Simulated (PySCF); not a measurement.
# BH9NPSi2: core binding energies at several levels of theory, part 3 of 4

PySCF 2.14.0. Atoms count from 0.

## (7) Core holes by ΔSCF: HF, X2C

Job settings and geometry (Å):

```
{"job": {"kind": "xps", "xc": "HF"}, "charge": 0, "multiplicity": 1}
B     -1.796971    -1.089931    -0.233986
N     -0.834673    -0.170568     0.242675
Si    -1.310526     1.441795     0.808764
Si     0.851283    -0.724309     0.317499
P      2.198455     1.097436     0.412071
H     -2.968826    -0.787217    -0.271626
H     -1.439168    -2.188684    -0.604837
H     -0.653930     2.487131    -0.032560
H     -2.790281     1.554611     0.701509
H     -0.875560     1.635273     2.223609
H      1.093313    -1.488110     1.578958
H      1.124911    -1.604424    -0.852861
H      2.201204     1.300310    -1.001943
H      3.372902     0.282669     0.401621
```

Method: delta-SCF UKS HF, pcX-2 on the ionised atom, pcseg-1 elsewhere, spin-free X2C.

Output:

```text
ground state, core basis on atom 0 (B), 158 functions
  cycle   1  E = -1004.77011801  |g| = 3.86e-01
  cycle   2  E = -1004.83554133  |g| = 1.11e-01
  cycle   3  E = -1004.84096378  |g| = 5.31e-02
  cycle   4  E = -1004.84183191  |g| = 1.28e-02
  cycle   5  E = -1004.84189468  |g| = 2.91e-03
  cycle   6  E = -1004.84190062  |g| = 7.96e-04
  cycle   7  E = -1004.84190119  |g| = 1.96e-04
  E(ground) = -1004.84190119 Eh
hole in B 1s of atom 0
  cycle   1  E = -997.23063378  |g| = 1.15e+00
  cycle   2  E = -997.51277011  |g| = 5.22e-01
  cycle   3  E = -997.62578758  |g| = 1.55e-01
  cycle   4  E = -997.63659767  |g| = 4.99e-02
  cycle   5  E = -997.63818348  |g| = 1.78e-02
  cycle   6  E = -997.63901442  |g| = 1.48e-02
  cycle   7  E = -997.63999492  |g| = 1.37e-02
  cycle   8  E = -997.64114415  |g| = 1.34e-02
  cycle   9  E = -997.64260473  |g| = 1.30e-02
  cycle  10  E = -997.64616760  |g| = 1.04e-02
  cycle  11  E = -997.64311552  |g| = 1.36e-02
  cycle  12  E = -997.64611338  |g| = 4.13e-03
  cycle  13  E = -997.64618394  |g| = 5.00e-03
  cycle  14  E = -997.64631322  |g| = 1.11e-03
  cycle  15  E = -997.64630817  |g| = 1.25e-03
  cycle  16  E = -997.64631979  |g| = 2.25e-04
  E(ion) = -997.64631979 Eh   <S^2> = 1.1795   hole on atom = 1.000   binding energy = 195.802 eV
ground state, core basis on atom 1 (N), 158 functions
  cycle   1  E = -1004.86421964  |g| = 3.40e-02
  cycle   2  E = -1004.86435535  |g| = 8.14e-03
  cycle   3  E = -1004.86436660  |g| = 4.97e-03
  cycle   4  E = -1004.86437160  |g| = 3.86e-04
  E(ground) = -1004.86437160 Eh
hole in N 1s of atom 1
  cycle   1  E = -989.30635793  |g| = 1.86e+00
  cycle   2  E = -989.69435458  |g| = 1.10e+00
  cycle   3  E = -990.02604090  |g| = 1.17e-01
  cycle   4  E = -990.03095831  |g| = 2.15e-02
  cycle   5  E = -990.03149704  |g| = 1.08e-02
  cycle   6  E = -990.03169186  |g| = 3.47e-03
  cycle   7  E = -990.03171179  |g| = 8.74e-04
  cycle   8  E = -990.03171302  |g| = 2.46e-04
  E(ion) = -990.03171302 Eh   <S^2> = 0.7776   hole on atom = 1.000   binding energy = 403.617 eV
ground state, core basis on atom 2 (Si), 169 functions
  cycle   1  E = -1004.91879383  |g| = 7.69e-02
  cycle   2  E = -1004.91907250  |g| = 1.91e-02
  cycle   3  E = -1004.91912566  |g| = 9.86e-03
  cycle   4  E = -1004.91914719  |g| = 8.95e-04
  cycle   5  E = -1004.91914758  |g| = 2.62e-04
  E(ground) = -1004.91914758 Eh
hole in Si 1s of atom 2
  cycle   1  E = -935.95759452  |g| = 4.32e+00
  cycle   2  E = -936.90568920  |g| = 1.00e+00
  cycle   3  E = -937.00234670  |g| = 8.67e-02
  cycle   4  E = -937.00452233  |g| = 2.28e-02
  cycle   5  E = -937.00478150  |g| = 7.50e-03
  cycle   6  E = -937.00482706  |g| = 3.39e-03
  cycle   7  E = -937.00484438  |g| = 1.68e-03
  cycle   8  E = -937.00485207  |g| = 6.76e-04
  cycle   9  E = -937.00485341  |g| = 2.56e-04
  E(ion) = -937.00485341 Eh   <S^2> = 0.7546   hole on atom = 1.000   binding energy = 1848.042 eV
hole in Si 2p of atom 2
  cycle   1  E = -1000.67142066  |g| = 1.20e+00
  cycle   2  E = -1000.95972815  |g| = 3.92e-01
  cycle   3  E = -1000.98851565  |g| = 3.20e-02
  cycle   4  E = -1000.98909469  |g| = 1.27e-02
  cycle   5  E = -1000.98924383  |g| = 6.42e-03
  cycle   6  E = -1000.98930617  |g| = 3.72e-03
  cycle   7  E = -1000.98933330  |g| = 1.60e-03
  cycle   8  E = -1000.98934004  |g| = 5.29e-04
  cycle   9  E = -1000.98934069  |g| = 1.69e-04
  E(ion) = -1000.98934069 Eh   <S^2> = 0.7600   hole on atom = 1.002   binding energy = 106.935 eV
  2p3/2 = 106.731 eV   2p1/2 = 107.325 eV
ground state, core basis on atom 3 (Si), 169 functions
  cycle   1  E = -1004.91941205  |g| = 7.45e-02
  cycle   2  E = -1004.91968973  |g| = 7.95e-03
  cycle   3  E = -1004.91970555  |g| = 2.24e-03
  cycle   4  E = -1004.91970737  |g| = 7.69e-04
  cycle   5  E = -1004.91970770  |g| = 2.55e-04
  E(ground) = -1004.91970770 Eh
hole in Si 1s of atom 3
  cycle   1  E = -935.94716771  |g| = 4.32e+00
  cycle   2  E = -936.87714952  |g| = 1.04e+00
  cycle   3  E = -937.00428914  |g| = 1.17e-01
  cycle   4  E = -937.00996294  |g| = 3.07e-02
  cycle   5  E = -937.01050610  |g| = 7.66e-03
  cycle   6  E = -937.01057334  |g| = 4.12e-03
  cycle   7  E = -937.01059702  |g| = 1.88e-03
  cycle   8  E = -937.01060732  |g| = 9.30e-04
  cycle   9  E = -937.01061062  |g| = 4.38e-04
  E(ion) = -937.01061062 Eh   <S^2> = 0.7553   hole on atom = 1.000   binding energy = 1847.901 eV
hole in Si 2p of atom 3
  cycle   1  E = -1000.66160906  |g| = 1.21e+00
  cycle   2  E = -1000.94371850  |g| = 4.39e-01
  cycle   3  E = -1000.99275013  |g| = 4.22e-02
  cycle   4  E = -1000.99401075  |g| = 1.64e-02
  cycle   5  E = -1000.99430631  |g| = 7.37e-03
  cycle   6  E = -1000.99442314  |g| = 4.61e-03
  cycle   7  E = -1000.99447371  |g| = 2.51e-03
  cycle   8  E = -1000.99450084  |g| = 1.17e-03
  cycle   9  E = -1000.99450744  |g| = 5.37e-04
  cycle  10  E = -1000.99450876  |g| = 2.84e-04
  E(ion) = -1000.99450876 Eh   <S^2> = 0.7681   hole on atom = 1.002   binding energy = 106.810 eV
  2p3/2 = 106.601 eV   2p1/2 = 107.195 eV
ground state, core basis on atom 4 (P), 169 functions
  cycle   1  E = -1004.94368922  |g| = 8.39e-02
  cycle   2  E = -1004.94386316  |g| = 6.93e-03
  cycle   3  E = -1004.94387269  |g| = 1.90e-03
  cycle   4  E = -1004.94387394  |g| = 7.67e-04
  cycle   5  E = -1004.94387423  |g| = 3.01e-04
  E(ground) = -1004.94387423 Eh
hole in P 1s of atom 4
  cycle   1  E = -924.78130477  |g| = 4.68e+00
  cycle   2  E = -925.77701937  |g| = 1.07e+00
  cycle   3  E = -925.89785828  |g| = 1.02e-01
  cycle   4  E = -925.90075235  |g| = 1.80e-02
  cycle   5  E = -925.90091775  |g| = 5.58e-03
  cycle   6  E = -925.90095176  |g| = 3.18e-03
  cycle   7  E = -925.90096683  |g| = 1.78e-03
  cycle   8  E = -925.90097655  |g| = 8.46e-04
  cycle   9  E = -925.90097909  |g| = 3.28e-04
  E(ion) = -925.90097909 Eh   <S^2> = 0.7550   hole on atom = 1.000   binding energy = 2150.867 eV
hole in P 2p of atom 4
  cycle   1  E = -999.56555049  |g| = 1.34e+00
  cycle   2  E = -999.89817048  |g| = 4.70e-01
  cycle   3  E = -999.94060514  |g| = 2.74e-02
  cycle   4  E = -999.94113876  |g| = 1.07e-02
  cycle   5  E = -999.94125035  |g| = 5.46e-03
  cycle   6  E = -999.94129542  |g| = 3.18e-03
  cycle   7  E = -999.94131163  |g| = 2.18e-03
  cycle   8  E = -999.94131222  |g| = 1.39e-03
  cycle   9  E = -999.94131373  |g| = 5.99e-04
  cycle  10  E = -999.94131486  |g| = 2.05e-04
  E(ion) = -999.94131486 Eh   <S^2> = 0.7603   hole on atom = 1.002   binding energy = 136.127 eV
  2p3/2 = 135.854 eV   2p1/2 = 136.706 eV
```

It took 47 s on 1 thread of Arm Neoverse V1, shared host; peak memory 0.65 GiB.

Binding energies by hole, beside the orbital energy of the ground state; the difference holds orbital relaxation and, for a density functional, its self-interaction error:

| hole | stands for | environment | ΔSCF (eV; 2p as the shell's mean) | −ε (eV) | ⟨S²⟩ |
| --- | --- | --- | --- | --- | --- |
| B1s on B0 | B0 | boron bonded to N, 2 H | 195.80 (doubtful) | 207.1 | 1.180 |
| N1s on N1 | N1 | nitrogen bonded to B, 2 Si | 403.62 | 423.4 | 0.778 |
| Si1s on Si2 | Si2 | silicon bonded to N, 3 H | 1848.04 | 1876.5 | 0.755 |
| Si2p on Si2 | Si2 | silicon bonded to N, 3 H | 106.93 | 115.6 | 0.760 |
| Si1s on Si3 | Si3 | silicon bonded to N, P, 2 H | 1847.90 | 1876.8 | 0.755 |
| Si2p on Si3 | Si3 | silicon bonded to N, P, 2 H | 106.80 | 115.9 | 0.768 |
| P1s on P4 | P4 | phosphorus bonded to Si, 2 H | 2150.87 | 2181.3 | 0.755 |
| P2p on P4 | P4 | phosphorus bonded to Si, 2 H | 136.14 | 146.4 | 0.760 |

Doubtful: the ion did not converge, its hole moved, or its ⟨S²⟩ is well above 0.75.

With the spin-orbit splitting: Si2 2p3/2 106.73, 2p1/2 107.33 eV; Si3 2p3/2 106.60, 2p1/2 107.20 eV; P4 2p3/2 135.85, 2p1/2 136.71 eV. The table gives each 2p level as the mean over the whole 2p shell (two parts 2p3/2, one part 2p1/2), which differs a little from the single hole in the log.

## (8) Core-electron binding energies: SCAN, X2C

Same as in step 7 but for these lines:

```diff
@@ -1,2 +1,2 @@
-{"job": {"kind": "xps", "xc": "HF"}, "charge": 0, "multiplicity": 1}
+{"job": {"kind": "xps", "basis": "pcX-1"}, "charge": 0, "multiplicity": 1}
 B     -1.796971    -1.089931    -0.233986
```

With the program's defaults for keys left out, this is: delta-SCF UKS SCAN, pcX-1 on the ionised atom, pcseg-1 elsewhere, spin-free X2C.

Output:

```text
ground state, core basis on atom 0 (B), 137 functions
  cycle   1  E = -1007.14032797  |g| = 4.48e-01
  cycle   2  E = -1007.05324869  |g| = 7.45e-01
  cycle   3  E = -1007.18719491  |g| = 1.23e-01
  cycle   4  E = -1007.19119752  |g| = 3.31e-02
  cycle   5  E = -1007.19155736  |g| = 6.41e-03
  cycle   6  E = -1007.19157176  |g| = 2.16e-03
  cycle   7  E = -1007.19157298  |g| = 5.78e-04
  cycle   8  E = -1007.19157598  |g| = 1.42e-04
  E(ground) = -1007.28256591 Eh
hole in B 1s of atom 0
  cycle   1  E = -999.58310536  |g| = 1.16e+00
  cycle   2  E = -997.57259408  |g| = 1.85e+00
  cycle   3  E = -999.75019857  |g| = 5.81e-01
  cycle   4  E = -999.95537996  |g| = 2.87e-01
  cycle   5  E = -999.96378871  |g| = 2.69e-01
  cycle   6  E = -999.99985537  |g| = 4.11e-02
  cycle   7  E = -1000.00123345  |g| = 1.80e-02
  cycle   8  E = -1000.00176094  |g| = 1.18e-02
  cycle   9  E = -1000.00204860  |g| = 8.70e-03
  cycle  10  E = -1000.00222564  |g| = 5.36e-03
  cycle  11  E = -1000.00231909  |g| = 2.22e-03
  cycle  12  E = -1000.00233403  |g| = 1.06e-03
  cycle  13  E = -1000.00233754  |g| = 4.09e-04
  E(ion) = -1000.09317443 Eh   <S^2> = 0.9269   hole on atom = 1.000   binding energy = 195.633 eV
ground state, core basis on atom 1 (N), 137 functions
  cycle   1  E = -1007.19305314  |g| = 3.65e-02
  cycle   2  E = -1007.19236787  |g| = 6.46e-02
  cycle   3  E = -1007.19325822  |g| = 6.33e-03
  cycle   4  E = -1007.19326650  |g| = 2.16e-03
  cycle   5  E = -1007.19326865  |g| = 2.64e-04
  E(ground) = -1007.28080717 Eh
hole in N 1s of atom 1
  cycle   1  E = -991.60423454  |g| = 1.87e+00
  cycle   2  E = -990.68647357  |g| = 2.20e+00
  cycle   3  E = -992.24827242  |g| = 4.55e-01
  cycle   4  E = -992.32057084  |g| = 1.42e-01
  cycle   5  E = -992.33149367  |g| = 4.75e-02
  cycle   6  E = -992.33321817  |g| = 8.94e-03
  cycle   7  E = -992.33326938  |g| = 3.42e-03
  cycle   8  E = -992.33327867  |g| = 1.05e-03
  cycle   9  E = -992.33328020  |g| = 4.42e-04
  E(ion) = -992.41922367 Eh   <S^2> = 0.7668   hole on atom = 1.000   binding energy = 404.404 eV
ground state, core basis on atom 2 (Si), 149 functions
  cycle   1  E = -1007.29015177  |g| = 1.84e-01
  cycle   2  E = -1007.28940047  |g| = 7.34e-02
  cycle   3  E = -1007.28812048  |g| = 1.00e-01
  cycle   4  E = -1007.29051762  |g| = 7.97e-03
  cycle   5  E = -1007.29052757  |g| = 5.78e-04
  cycle   6  E = -1007.29052728  |g| = 1.64e-04
  E(ground) = -1007.33812983 Eh
hole in Si 1s of atom 2
  cycle   1  E = -938.34311246  |g| = 4.35e+00
  cycle   2  E = -937.31772597  |g| = 2.33e+00
  cycle   3  E = -933.97183536  |g| = 2.33e+00
  cycle   4  E = -939.26353327  |g| = 4.87e-01
  cycle   5  E = -939.29339130  |g| = 4.45e-01
  cycle   6  E = -939.39401040  |g| = 8.88e-02
  cycle   7  E = -939.39871244  |g| = 3.30e-02
  cycle   8  E = -939.39923913  |g| = 1.11e-02
  cycle   9  E = -939.39933142  |g| = 2.62e-03
  cycle  10  E = -939.39933507  |g| = 7.15e-04
  cycle  11  E = -939.39933833  |g| = 2.10e-04
  E(ion) = -939.45560895 Eh   <S^2> = 0.7522   hole on atom = 1.000   binding energy = 1847.177 eV
hole in Si 2p of atom 2
  cycle   1  E = -1002.99986241  |g| = 1.23e+00
  cycle   2  E = -1002.05092044  |g| = 1.41e+00
  cycle   3  E = -1003.14960488  |g| = 4.78e-01
  cycle   4  E = -1003.30617148  |g| = 1.73e-01
  cycle   5  E = -1003.31222973  |g| = 1.42e-01
  cycle   6  E = -1003.32184023  |g| = 1.86e-02
  cycle   7  E = -1003.32204589  |g| = 6.56e-03
  cycle   8  E = -1003.32207881  |g| = 1.90e-03
  cycle   9  E = -1003.32208184  |g| = 4.65e-04
  E(ion) = -1003.38145373 Eh   <S^2> = 0.7516   hole on atom = 1.002   binding energy = 107.667 eV
  2p3/2 = 107.428 eV   2p1/2 = 108.050 eV
ground state, core basis on atom 3 (Si), 149 functions
  cycle   1  E = -1007.28967055  |g| = 1.83e-01
  cycle   2  E = -1007.28978689  |g| = 3.84e-02
  cycle   3  E = -1007.28975200  |g| = 3.44e-02
  cycle   4  E = -1007.29002500  |g| = 1.61e-02
  cycle   5  E = -1007.29008178  |g| = 1.99e-03
  cycle   6  E = -1007.29008359  |g| = 3.13e-04
  E(ground) = -1007.33766282 Eh
hole in Si 1s of atom 3
  cycle   1  E = -938.33247025  |g| = 4.35e+00
  cycle   2  E = -938.10803452  |g| = 2.24e+00
  cycle   3  E = -938.70445447  |g| = 9.71e-01
  cycle   4  E = -939.32260253  |g| = 3.29e-01
  cycle   5  E = -939.38895343  |g| = 1.60e-01
  cycle   6  E = -939.39952551  |g| = 7.39e-02
  cycle   7  E = -939.40208523  |g| = 1.34e-02
  cycle   8  E = -939.40221825  |g| = 4.29e-03
  cycle   9  E = -939.40223276  |g| = 1.39e-03
  cycle  10  E = -939.40223373  |g| = 3.05e-04
  E(ion) = -939.45855984 Eh   <S^2> = 0.7525   hole on atom = 1.000   binding energy = 1847.084 eV
hole in Si 2p of atom 3
  cycle   1  E = -1002.99022815  |g| = 1.23e+00
  cycle   2  E = -1002.62080517  |g| = 1.24e+00
  cycle   3  E = -1003.23413410  |g| = 3.41e-01
  cycle   4  E = -1003.31776112  |g| = 9.68e-02
  cycle   5  E = -1003.32405322  |g| = 3.76e-02
  cycle   6  E = -1003.32481889  |g| = 1.50e-02
  cycle   7  E = -1003.32492161  |g| = 4.50e-03
  cycle   8  E = -1003.32493394  |g| = 1.42e-03
  cycle   9  E = -1003.32493386  |g| = 2.61e-04
  E(ion) = -1003.38489644 Eh   <S^2> = 0.7519   hole on atom = 1.002   binding energy = 107.560 eV
  2p3/2 = 107.327 eV   2p1/2 = 107.948 eV
ground state, core basis on atom 4 (P), 149 functions
  cycle   1  E = -1007.30672609  |g| = 2.15e-01
  cycle   2  E = -1007.30629497  |g| = 5.87e-02
  cycle   3  E = -1007.30598144  |g| = 6.90e-02
  cycle   4  E = -1007.30757291  |g| = 9.08e-03
  cycle   5  E = -1007.30758643  |g| = 4.98e-03
  cycle   6  E = -1007.30759287  |g| = 2.78e-04
  E(ground) = -1007.36628656 Eh
hole in P 1s of atom 4
  cycle   1  E = -927.14462790  |g| = 4.71e+00
  cycle   2  E = -925.54345795  |g| = 2.43e+00
  cycle   3  E = -917.46117623  |g| = 2.97e+00
  cycle   4  E = -928.19827477  |g| = 3.99e-01
  cycle   5  E = -928.26061030  |g| = 2.43e-01
  cycle   6  E = -928.29098595  |g| = 9.30e-02
  cycle   7  E = -928.29393980  |g| = 5.00e-02
  cycle   8  E = -928.29524794  |g| = 5.60e-03
  cycle   9  E = -928.29526614  |g| = 2.05e-03
  cycle  10  E = -928.29526815  |g| = 5.71e-04
  cycle  11  E = -928.29526931  |g| = 1.66e-04
  E(ion) = -928.35565877 Eh   <S^2> = 0.7520   hole on atom = 1.000   binding energy = 2149.989 eV
hole in P 2p of atom 4
  cycle   1  E = -1001.87932213  |g| = 1.38e+00
  cycle   2  E = -1000.08511680  |g| = 1.61e+00
  cycle   3  E = -1000.37800493  |g| = 1.40e+00
  cycle   4  E = -1002.22036401  |g| = 2.30e-01
  cycle   5  E = -1002.26309200  |g| = 1.10e-01
  cycle   6  E = -1002.26459843  |g| = 1.03e-01
  cycle   7  E = -1002.26977807  |g| = 1.35e-02
  cycle   8  E = -1002.26988899  |g| = 3.48e-03
  cycle   9  E = -1002.26989553  |g| = 1.42e-03
  cycle  10  E = -1002.26989700  |g| = 4.84e-04
  E(ion) = -1002.33988082 Eh   <S^2> = 0.7533   hole on atom = 1.002   binding energy = 136.775 eV
  2p3/2 = 136.548 eV   2p1/2 = 137.435 eV
```

Wall time 47 s (1 thread of Arm Neoverse V1, shared host); peak memory 0.55 GiB.

The holes in one table. −ε is the ground-state orbital energy:

| hole | stands for | environment | ΔSCF (eV; 2p as the shell's mean) | −ε (eV) | ⟨S²⟩ |
| --- | --- | --- | --- | --- | --- |
| B1s on B0 | B0 | boron bonded to N, 2 H | 195.63 (doubtful) | 180.1 | 0.927 |
| N1s on N1 | N1 | nitrogen bonded to B, 2 Si | 404.40 | 386.0 | 0.767 |
| Si1s on Si2 | Si2 | silicon bonded to N, 3 H | 1847.18 | 1794.0 | 0.752 |
| Si2p on Si2 | Si2 | silicon bonded to N, 3 H | 107.64 | 96.8 | 0.752 |
| Si1s on Si3 | Si3 | silicon bonded to N, P, 2 H | 1847.08 | 1794.2 | 0.753 |
| Si2p on Si3 | Si3 | silicon bonded to N, P, 2 H | 107.53 | 97.0 | 0.752 |
| P1s on P4 | P4 | phosphorus bonded to Si, 2 H | 2149.99 | 2092.8 | 0.752 |
| P2p on P4 | P4 | phosphorus bonded to Si, 2 H | 136.84 | 125.9 | 0.753 |

Doubtful: the ion did not converge, its hole moved, or its ⟨S²⟩ is well above 0.75.

With the spin-orbit splitting: Si2 2p3/2 107.43, 2p1/2 108.05 eV; Si3 2p3/2 107.33, 2p1/2 107.95 eV; P4 2p3/2 136.55, 2p1/2 137.43 eV. The table gives each 2p level as the mean over the whole 2p shell (two parts 2p3/2, one part 2p1/2), which differs a little from the single hole in the log.

[end of part 3 of 4]
